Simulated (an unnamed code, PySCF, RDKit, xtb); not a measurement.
# CH3ClF2MoO2: which of the isomers drawn lies lowest?

Which of a sample of isomers of CH3ClF2MoO2 is the most stable in the gas at 298.15 K, and what are its properties? The sample is small against all isomers, and the most stable one of this formula need not be in it. One structure proposed beforehand is put among the starts (marked given), to see whether the search confirms or beats it.

The funnel: GFN2-xTB relaxations, single points with a density functional, relaxations at PBE0-D4/def2-SVP, harmonic vibrations (at GFN2-xTB), and a last energy at a higher level. All values are calculated.

1 further run of the same task is left out (it didn't finish).

## 1. Candidates

Isomers were drawn by moving bonds and hydrogen atoms under normal valences; this is a sample, not all of them. O–O, O–halogen and N–halogen bonds and N–N–N chains are not drawn. That gives 1 candidate.

```csv
label,SMILES,spin
c385,C[O][Mo](=[O])([F])([F])[Cl],singlet
```

Candidates are built by distance geometry, with a force field where one applies, in up to four conformers (letters a to d). 6 more come from a given structure, shaken or with two atoms exchanged.

## 2. First filter: tight binding

All 10 starts are relaxed the same way. One of them, c699 (given structure with two atoms exchanged), in full:

start.xyz

```xyz
10
c699
C     -0.187800     1.363100     0.334300
Cl     2.059800     1.002700    -0.264200
F     -0.746600     2.805600    -0.921600
F     -1.293700     2.823200     1.350500
Mo     0.456100    -1.754300    -0.034400
O     -0.532900    -0.750700    -0.451000
O     -1.735400     0.351300    -0.253800
H      1.427800    -1.198900     0.132900
H      0.084500    -2.206200     0.922300
H      0.551200    -2.487000    -0.812100
```

Started as:

```sh
$ xtb start.xyz --gfn 2 --opt
```

The program printed, cut to the lines that bear on the results:

```text
* xtb version 6.7.1
[...]
          :  # basis functions                  43          :
[...]
          :  # electrons                        46          :
[...]
          :  Hamiltonian                  GFN2-xTB          :
[...]
          :  net charge                          0          :
          :  unpaired electrons                  0          :
[...]
   *** convergence criteria satisfied after 49 iterations ***
[...]
   *** GEOMETRY OPTIMIZATION CONVERGED AFTER 115 ITERATIONS ***
[...]
   *** convergence criteria satisfied after 3 iterations ***
[...]
         ::                     SUMMARY                     ::
         :::::::::::::::::::::::::::::::::::::::::::::::::::::
         :: total energy             -28.056646347482 Eh    ::
         :: gradient norm              0.000696750513 Eh/a0 ::
         :: HOMO-LUMO gap              2.477934550285 eV    ::
         ::.................................................::
         :: SCC energy               -28.182885399621 Eh    ::
         :: -> isotropic ES            0.100981352197 Eh    ::
         :: -> anisotropic ES          0.004670629728 Eh    ::
         :: -> anisotropic XC         -0.005341305238 Eh    ::
         :: -> dispersion             -0.009027706258 Eh    ::
         :: repulsion energy           0.126239052139 Eh    ::
         :: add. restraining           0.000000000000 Eh    ::
         :: total charge              -0.000000000000 e     ::
         :::::::::::::::::::::::::::::::::::::::::::::::::::::
[...]
        23        2.0000           -0.4371070             -11.8943 (HOMO)
        24                         -0.3460446              -9.4164 (LUMO)
[...]
     #   Z          covCN         q      C6AA      α(0)
     1   6          2.425     0.571    18.090     6.936
     2  17          0.840    -0.093   101.972    15.448
     3   9          0.791    -0.114    10.382     3.806
     4   9          0.791    -0.124    10.477     3.824
     5  42          4.545     0.792   346.320    38.276
     6   8          0.804    -0.426    22.224     6.319
     7   8          0.863    -0.251    18.920     5.832
     8   1          0.966    -0.121     6.344     3.936
     9   1          0.965    -0.150     7.663     4.326
    10   1          0.964    -0.085     5.057     3.514
[...]
     #   Z sym  total        # sym  WBO       # sym  WBO       # sym  WBO
 ---------------------------------------------------------------------------
     1   6      3.895 --     7      1.830     4      1.023     3      1.016
     2  17      1.583 --     5      1.443
     3   9      1.272 --     1      1.016     7      0.153
     4   9      1.240 --     1      1.023     7      0.147
     5  42      6.698 --     6      2.302     2      1.443     8      0.941
                            10      0.935     9      0.930
     6   8      2.458 --     5      2.302
     7   8      2.242 --     1      1.830     3      0.153     4      0.147
     8   1      0.985 --     5      0.941
     9   1      0.978 --     5      0.930
    10   1      0.993 --     5      0.935
 ---------------------------------------------------------------------------
[...]
molecular dipole:
                 x           y           z       tot (Debye)
 q only:       -0.196      -0.089       0.428
   full:        0.296       0.653       1.070       3.272
molecular quadrupole (traceless):
[...]
          | TOTAL ENERGY              -28.056646347482 Eh   |
          | GRADIENT NORM               0.000696750513 Eh/α |
          | HOMO-LUMO GAP               2.477934550285 eV   |
           -------------------------------------------------
[...]
```

## 3. Distinct minima at GFN2-xTB

10 of the 10 relaxations converged; the search merged 6 into others by its test of bonds and energy. 4 distinct structures remain:

```csv
label,start,SMILES after,spin,energy (kcal/mol),note
c385a,given,C[O][Mo](=[O])([F])([F])[Cl],singlet,0.0,
c777,altered,C[O][Mo](=[O])([F])([F])[Cl],singlet,0.4,
c699,altered,[O][C]([F])[F].[O][MoH3][Cl] ‡,singlet,18.7,fell apart
c516,altered,C[O][Mo](=[O])([F])([F])[Cl],triplet,74.7,
```

‡ marks the bonded skeleton alone, with all bonds drawn single: no Lewis structure was assigned that passes a check against the bond lengths.

GFN2-xTB has no spin polarisation, so it can't rank spin states and is rough for open shells.

## 4. Screening with a density functional

A choice of the minima (the low ones first, few conformers of a pattern, up to a cap) and the lowest that fell apart get a single point at r2SCAN-D4/def2-SVP on the tight-binding geometry, and one at HF/STO-3G for comparison. The first, c385a:

input.yaml

```yaml
crystal:
  periodic: [false, false, false]
  atoms:
    - {symbol: C, position_ang: [0.509191, -1.666294, -0.367560]}
    - {symbol: Cl, position_ang: [1.415469, 1.578330, 1.347508]}
    - {symbol: F, position_ang: [-1.056651, 1.343960, -1.467849]}
    - {symbol: F, position_ang: [-0.642606, 2.967420, 0.190794]}
    - {symbol: Mo, position_ang: [-0.491258, 1.197028, 0.264747]}
    - {symbol: O, position_ang: [0.038953, -0.390748, -0.111906]}
    - {symbol: O, position_ang: [-1.604391, 0.919721, 1.445086]}
    - {symbol: H, position_ang: [1.552530, -1.734069, -0.026827]}
    - {symbol: H, position_ang: [-0.104340, -2.396948, 0.174906]}
    - {symbol: H, position_ang: [0.466103, -1.869599, -1.445999]}
basis:
  gaussian: {orbitals: def2-SVP}
hamiltonian: {xc: {name: r2SCAN}, dispersion: d4}
scf: {lower_state_search: "off"}
output: {orbitals: {seedname: orbitals}}
```

Started as:

```sh
$ dft run input.yaml --threads 2 --pin off --max-ram 6090MiB --events-out events.jsonl --progress --plain --runs-dir runs
```

The program printed, cut to the lines that bear on the results:

```text
Warning: RAYON_NUM_THREADS=2 ignored (pool sized by the plan → 2); use --threads N
Functional definition: r2SCAN
  name "r2SCAN"
[...]
1412 factors; their error is unknown
[...]
mean field -24980.75911856 eV, -918.0259650404 hartree, gradient 1.4e-6 eV, S^2 0.000000; 0 other end points of the search recorded, 0 dependent functions left out
reference -24980.75914410 eV, -918.0259659790 hartree; 37, 37 occupied and 97, 97 virtual orbitals, 1412 factors
Total energy: -24980.82813464 eV, -918.0285013347 hartree
Checks for a lower state left out: stability, starts, cluster_reference, orbital_swaps, neighbouring_geometries, increment
```

It took 4.5 s on 2 threads of Arm Neoverse V2, shared host; peak memory 0.17 GiB.

Relative energies in kcal/mol, each column from its lowest structure that stays in one piece:

```
label                          SMILES     spin  GFN2-xTB  HF/STO-3G  r2SCAN-D4/def2-SVP
c385a    C[O][Mo](=[O])([F])([F])[Cl]  singlet       0.0        0.0                 0.0
 c777    C[O][Mo](=[O])([F])([F])[Cl]  singlet       0.4        3.7                 1.9
 c516    C[O][Mo](=[O])([F])([F])[Cl]  triplet      74.7       62.7                75.8
 c699  [O][C]([F])[F].[O][MoH3][Cl] ‡  singlet      18.7      138.8               112.1
```

‡ marks the bonded skeleton alone, with all bonds drawn single: no Lewis structure was assigned that passes a check against the bond lengths.

## 5. Relaxing the best candidates

3 candidates are relaxed at PBE0-D4/def2-SVP (chosen among the lowest in one piece, with other spins of them). The first, c385a:

Edit input.yaml of step 4 so:

```diff
@@ -14,5 +14,10 @@
 basis:
-  gaussian: {orbitals: def2-SVP}
-hamiltonian: {xc: {name: r2SCAN}, dispersion: d4}
-scf: {lower_state_search: "off"}
-output: {orbitals: {seedname: orbitals}}
+  gaussian:
+    orbitals: def2-SVP
+hamiltonian:
+  xc: {name: PBE0}
+  dispersion: d4
+scf:
+  lower_state_search: "off"
+relax:
+  f_tol: 0.006
```

Started as:

```sh
$ dft run input.yaml --threads 2 --pin off --max-ram 6090MiB --events-out events.jsonl --progress --plain --runs-dir runs
```

The program printed, cut to the lines that bear on the results:

```text
Warning: RAYON_NUM_THREADS=2 ignored (pool sized by the plan → 2); use --threads N
[...]
Functional definition: PBE0
  name "PBE0"
[...]
1429 factors; integrals over basis functions are off by at most 3.3e-4 eV
[...]
mean field -24969.42695187 eV, -917.6095155956 hartree, gradient 7.9e-6 eV, S^2 0.000000; 0 other end points of the search recorded, 0 dependent functions left out
[...]
reference -24969.42700667 eV, -917.6095176097 hartree; 37, 37 occupied and 97, 97 virtual orbitals, 1429 factors
relax step   1: F+E_penalty+E_count = -24969.66405470 eV  Δ(F+E_penalty+E_count) = +0.000e0 eV  max|allowed force component| = 4.056e0 eV/Å  Δτ_max = 0.0000 Å  (19 SCF iters, accepted)
[...]
relax step   4: F+E_penalty+E_count = -24970.09576240 eV  Δ(F+E_penalty+E_count) = -1.073e-2 eV  max|allowed force component| = 1.685e-1 eV/Å  Δτ_max = 0.0370 Å  (25 SCF iters, accepted)
[...]
Atom 1 at     1.476878     1.135772     1.267356 Å, force    -0.000201    -0.000229    -0.000699 eV/Å
Atom 2 at    -1.461062     1.309888    -1.386387 Å, force     0.000028     0.000772     0.000969 eV/Å
Atom 3 at    -0.236540     2.969880     0.016304 Å, force    -0.000303     0.000405    -0.001145 eV/Å
Atom 4 at    -0.609059     1.176469     0.248330 Å, force     0.000026     0.002116     0.001393 eV/Å
Atom 5 at    -0.338468    -0.605469    -0.013567 Å, force     0.001238    -0.001884    -0.000293 eV/Å
Atom 6 at    -1.737200     1.193850     1.442757 Å, force    -0.000717    -0.000037    -0.000208 eV/Å
Atom 7 at     1.521617    -1.392164     0.173227 Å, force     0.001892     0.000178     0.001493 eV/Å
Atom 8 at     0.170614    -2.578176     0.014146 Å, force    -0.000470    -0.002318     0.000247 eV/Å
Atom 9 at     0.731692    -1.648540    -1.423864 Å, force     0.000837     0.000005    -0.001124 eV/Å
Dipole moment:     0.267146    -0.798757    -0.203983 e Å
Checks for a lower state left out: stability, starts, cluster_reference, orbital_swaps, neighbouring_geometries, increment
```

Wall time 68 s (2 threads of Arm Neoverse V2, shared host); peak memory 0.35 GiB.

Energy change by step (eV): 0.0000, -0.3917, -0.4210, -0.4317, -0.4415, -0.4439, -0.4745, -0.4865, -0.5032, -0.5115, -0.5192, -0.5198, -0.5200, -0.5200, -0.5200.

After the run. Bond lengths: Cl2–Mo5 2.322 Å, F3–Mo5 1.848 Å, F4–Mo5 1.846 Å, C1–O6 1.391 Å, Mo5–O6 1.821 Å, Mo5–O7 1.643 Å, C1–H8 1.106 Å, C1–H9 1.100 Å, C1–H10 1.102 Å. Some angles: Cl2–Mo5–F3 143.5°, Cl2–Mo5–F4 83.7°, Cl2–Mo5–O6 85.0°, Cl2–Mo5–O7 107.3°, F3–Mo5–F4 84.9°, F3–Mo5–O6 90.7°, F3–Mo5–O7 109.0°, F4–Mo5–O6 154.5°, F4–Mo5–O7 102.7°, O6–Mo5–O7 102.5°.

## 6. Ranking at PBE0-D4/def2-SVP

| label | spin | r2SCAN-D4/def2-SVP (kcal/mol) | PBE0-D4/def2-SVP, relaxed (kcal/mol) | time |
| --- | --- | --- | --- | --- |
| c385a | singlet | 0.0 | 0.0 | 68 s |
| c777 | singlet | 1.9 | 2.7 | 1.8 min |
| c516 | triplet | 75.8 | 59.4 | 2.9 min |

c385a: Bond lengths: Cl2–Mo5 2.322 Å, F3–Mo5 1.848 Å, F4–Mo5 1.846 Å, C1–O6 1.391 Å, Mo5–O6 1.821 Å, Mo5–O7 1.643 Å, C1–H8 1.106 Å, C1–H9 1.100 Å, C1–H10 1.102 Å. Some angles: Cl2–Mo5–F3 143.5°, Cl2–Mo5–F4 83.7°, Cl2–Mo5–O6 85.0°, Cl2–Mo5–O7 107.3°, F3–Mo5–F4 84.9°, F3–Mo5–O6 90.7°, F3–Mo5–O7 109.0°, F4–Mo5–O6 154.5°, F4–Mo5–O7 102.7°, O6–Mo5–O7 102.5°.

c777: Bond lengths: Cl2–Mo5 2.299 Å, F3–Mo5 1.846 Å, F4–Mo5 1.867 Å, C1–O6 1.397 Å, Mo5–O6 1.829 Å, Mo5–O7 1.643 Å, C1–H8 1.102 Å, C1–H9 1.104 Å, C1–H10 1.100 Å. Some angles: Cl2–Mo5–F3 86.5°, Cl2–Mo5–F4 83.7°, Cl2–Mo5–O6 150.0°, Cl2–Mo5–O7 104.5°, F3–Mo5–F4 149.0°, F3–Mo5–O6 90.6°, F3–Mo5–O7 105.1°, F4–Mo5–O6 83.6°, F4–Mo5–O7 105.8°, O6–Mo5–O7 105.0°.

c516: Bond lengths: Cl2–Mo5 2.511 Å, F3–Mo5 1.858 Å, F4–Mo5 1.850 Å, C1–O6 1.402 Å, Mo5–O6 1.827 Å, Mo5–O7 1.740 Å, C1–H8 1.103 Å, C1–H9 1.100 Å, C1–H10 1.101 Å. Some angles: Cl2–Mo5–F3 163.0°, Cl2–Mo5–F4 93.6°, Cl2–Mo5–O6 89.5°, Cl2–Mo5–O7 66.7°, F3–Mo5–F4 96.7°, F3–Mo5–O6 99.7°, F3–Mo5–O7 96.6°, F4–Mo5–O6 109.2°, F4–Mo5–O7 114.9°, O6–Mo5–O7 130.5°.

## 7. Are they minima? Harmonic frequencies

The lowest few go on as finalists. In this search the thermal terms come from GFN2-xTB at its own nearest minimum. The first, c385a:

start.xyz

```xyz
10
c385a
C      0.564528    -1.612708    -0.335403
Cl     1.476878     1.135772     1.267356
F     -1.461062     1.309888    -1.386387
F     -0.236540     2.969880     0.016304
Mo    -0.609059     1.176469     0.248330
O     -0.338468    -0.605469    -0.013567
O     -1.737200     1.193850     1.442757
H      1.521617    -1.392164     0.173227
H      0.170614    -2.578176     0.014146
H      0.731692    -1.648540    -1.423864
```

Started as:

```sh
$ xtb start.xyz --gfn 2 --ohess tight
```

The program printed, cut to the lines that bear on the results:

```text
* xtb version 6.7.1
[...]
          :  # basis functions                  43          :
[...]
          :  # electrons                        46          :
[...]
          :  Hamiltonian                  GFN2-xTB          :
[...]
          :  net charge                          0          :
          :  unpaired electrons                  0          :
[...]
   *** convergence criteria satisfied after 19 iterations ***
[...]
   *** GEOMETRY OPTIMIZATION CONVERGED AFTER 16 ITERATIONS ***
[...]
   *** convergence criteria satisfied after 3 iterations ***
[...]
         ::                     SUMMARY                     ::
         :::::::::::::::::::::::::::::::::::::::::::::::::::::
         :: total energy             -28.086378646335 Eh    ::
         :: gradient norm              0.000403337996 Eh/a0 ::
         :: HOMO-LUMO gap              4.089653037694 eV    ::
         ::.................................................::
         :: SCC energy               -28.194297807558 Eh    ::
         :: -> isotropic ES            0.147542391779 Eh    ::
         :: -> anisotropic ES         -0.004493449145 Eh    ::
         :: -> anisotropic XC         -0.001857445172 Eh    ::
         :: -> dispersion             -0.008083862542 Eh    ::
         :: repulsion energy           0.107919161223 Eh    ::
         :: add. restraining           0.000000000000 Eh    ::
         :: total charge               0.000000000000 e     ::
         :::::::::::::::::::::::::::::::::::::::::::::::::::::
[...]
        23        2.0000           -0.4661386             -12.6843 (HOMO)
        24                         -0.3158469              -8.5946 (LUMO)
[...]
molecular dipole:
                 x           y           z       tot (Debye)
 q only:        1.253      -2.012      -0.332
   full:        1.156      -1.792      -0.830       5.815
molecular quadrupole (traceless):
[...]
          | TOTAL ENERGY              -28.086378646532 Eh   |
          | TOTAL ENTHALPY            -28.027521621231 Eh   |
          | TOTAL FREE ENERGY         -28.074820943540 Eh   |
          | GRADIENT NORM               0.000403413929 Eh/α |
[...]
```

## 8. Thermal terms of the finalists

As xtb prints them, at 298.15 K, with its own treatment of low modes:

| label | SMILES | spin | lowest mode (cm⁻¹) | zero-point (kcal/mol) | G − E (kcal/mol) |
| --- | --- | --- | --- | --- | --- |
| c385a | C[O][Mo](=[O])([F])([F])[Cl] | singlet | 64 | 30.1 | 7.3 |
| c777 | C[O][Mo](=[O])([F])([F])[Cl] | singlet | 36 | 30.1 | 7.3 |
| c516 | C[O][Mo](=[O])([F])([F])[Cl] | triplet | 30 | 29.1 | 5.5 |

## 9. Last filter: a higher level

Single points at CCSD(T)/def2-SVP on the refined geometries decide the order.

c385a, CCSD(T)/def2-SVP:

input.yaml

```yaml
crystal:
  periodic: [false, false, false]
  atoms:
    - {symbol: C, position_ang: [0.564528, -1.612708, -0.335403]}
    - {symbol: Cl, position_ang: [1.476878, 1.135772, 1.267356]}
    - {symbol: F, position_ang: [-1.461062, 1.309888, -1.386387]}
    - {symbol: F, position_ang: [-0.236540, 2.969880, 0.016304]}
    - {symbol: Mo, position_ang: [-0.609059, 1.176469, 0.248330]}
    - {symbol: O, position_ang: [-0.338468, -0.605469, -0.013567]}
    - {symbol: O, position_ang: [-1.737200, 1.193850, 1.442757]}
    - {symbol: H, position_ang: [1.521617, -1.392164, 0.173227]}
    - {symbol: H, position_ang: [0.170614, -2.578176, 0.014146]}
    - {symbol: H, position_ang: [0.731692, -1.648540, -1.423864]}
basis:
  gaussian:
    orbitals: def2-SVP
total_charge: 0
correlation:
  method: ccsd_t
  frozen_orbitals: {C: 1, Mo: 0, Cl: 5, O: 1, H: 0, F: 1}
```

Started as:

```sh
$ dft run input.yaml --threads 2 --pin off --max-ram 6090MiB --events-out events.jsonl --progress --plain --runs-dir runs
```

The program printed, cut to the lines that bear on the results:

```text
Warning: RAYON_NUM_THREADS=2 ignored (pool sized by the plan → 2); use --threads N
Functional definition: HF
  name "HF"
[...]
1302 factors; integrals over basis functions are off by at most 1.2e-3 eV
[...]
mean field -24894.57656946 eV, -914.8588147778 hartree, gradient 7.5e-6 eV, S^2 0.000000; 0 other end points of the search recorded, 0 dependent functions left out
10 core orbitals not correlated: weight in the atoms' cores, before any rotation towards them, 1.000 or more for the frozen orbitals, at most 0.000 for the correlated occupied ones
reference -24894.57656946 eV, -914.8588147778 hartree; 27, 27 occupied and 97, 97 virtual orbitals, 1302 factors
second order -40.62857980 eV of doubles, -0.00000000 eV of singles
cycle   1  -36.62014952 eV  change     4.0e0 eV  update   3.5e-1
[...]
cycle  15  -39.24953667 eV  change   -3.6e-6 eV  update   1.0e-5
perturbative correction -1.77763422 eV, -0.0653268526 hartree
Total energy: -24935.60374035 eV, -916.3665354986 hartree
```

It took 90 s on 2 threads of Arm Neoverse V2, shared host; peak memory 1.2 GiB.

## 10. c385a at MP2/def2-TZVPP

input.yaml

```yaml
crystal:
  periodic: [false, false, false]
  atoms:
    - symbol: C
      position_ang: [0.564528, -1.612708, -0.335403]
    - symbol: Cl
      position_ang: [1.476878, 1.135772, 1.267356]
    - symbol: F
      position_ang: [-1.461062, 1.309888, -1.386387]
    - symbol: F
      position_ang: [-0.236540, 2.969880, 0.016304]
    - symbol: Mo
      position_ang: [-0.609059, 1.176469, 0.248330]
    - symbol: O
      position_ang: [-0.338468, -0.605469, -0.013567]
    - symbol: O
      position_ang: [-1.737200, 1.193850, 1.442757]
    - symbol: H
      position_ang: [1.521617, -1.392164, 0.173227]
    - symbol: H
      position_ang: [0.170614, -2.578176, 0.014146]
    - symbol: H
      position_ang: [0.731692, -1.648540, -1.423864]
basis:
  gaussian: {orbitals: def2-TZVPP}
correlation: {method: mp2, frozen_orbitals: {C: 1, Mo: 0, Cl: 5, O: 1, H: 0, F: 1}}
```

Started as:

```sh
$ dft run input.yaml --threads 2 --pin off --max-ram 6090MiB --events-out events.jsonl --progress --plain --runs-dir runs
```

The program printed:

```text
Warning: RAYON_NUM_THREADS=2 ignored (pool sized by the plan → 2); use --threads N
[... 2 set-up lines as earlier in the session ...]
  exchange = exact_x
  correlation = 0
1894 factors; integrals over basis functions are off by at most 1.0e-3 eV
mean field evaluation 1: about -24899.3769 eV, gradient 8.7e1 eV
mean field evaluation 2: about -24899.8024 eV, gradient 8.7e1 eV
mean field evaluation 4: about -24912.7676 eV, gradient 1.5e1 eV
mean field evaluation 8: about -24913.1950 eV, gradient 1.8e0 eV
mean field evaluation 16: about -24913.2056 eV, gradient 2.3e-5 eV
mean field -24913.20557233 eV, -915.5434180061 hartree, gradient 2.4e-6 eV, S^2 0.000000; 0 other end points of the search recorded, 0 dependent functions left out
10 core orbitals not correlated: weight in the atoms' cores, before any rotation towards them, 1.000 or more for the frozen orbitals, at most 0.000 for the correlated occupied ones
reference -24913.20557233 eV, -915.5434180061 hartree; 27, 27 occupied and 258, 258 virtual orbitals, 1894 factors
second order -53.45361045 eV of doubles, -0.00000000 eV of singles
Total energy: -24966.65918279 eV, -917.5078019581 hartree
```

It took 15 s on 2 threads of Arm Neoverse V2, shared host; peak memory 0.92 GiB.

(Part 1 of 2 ends here.)
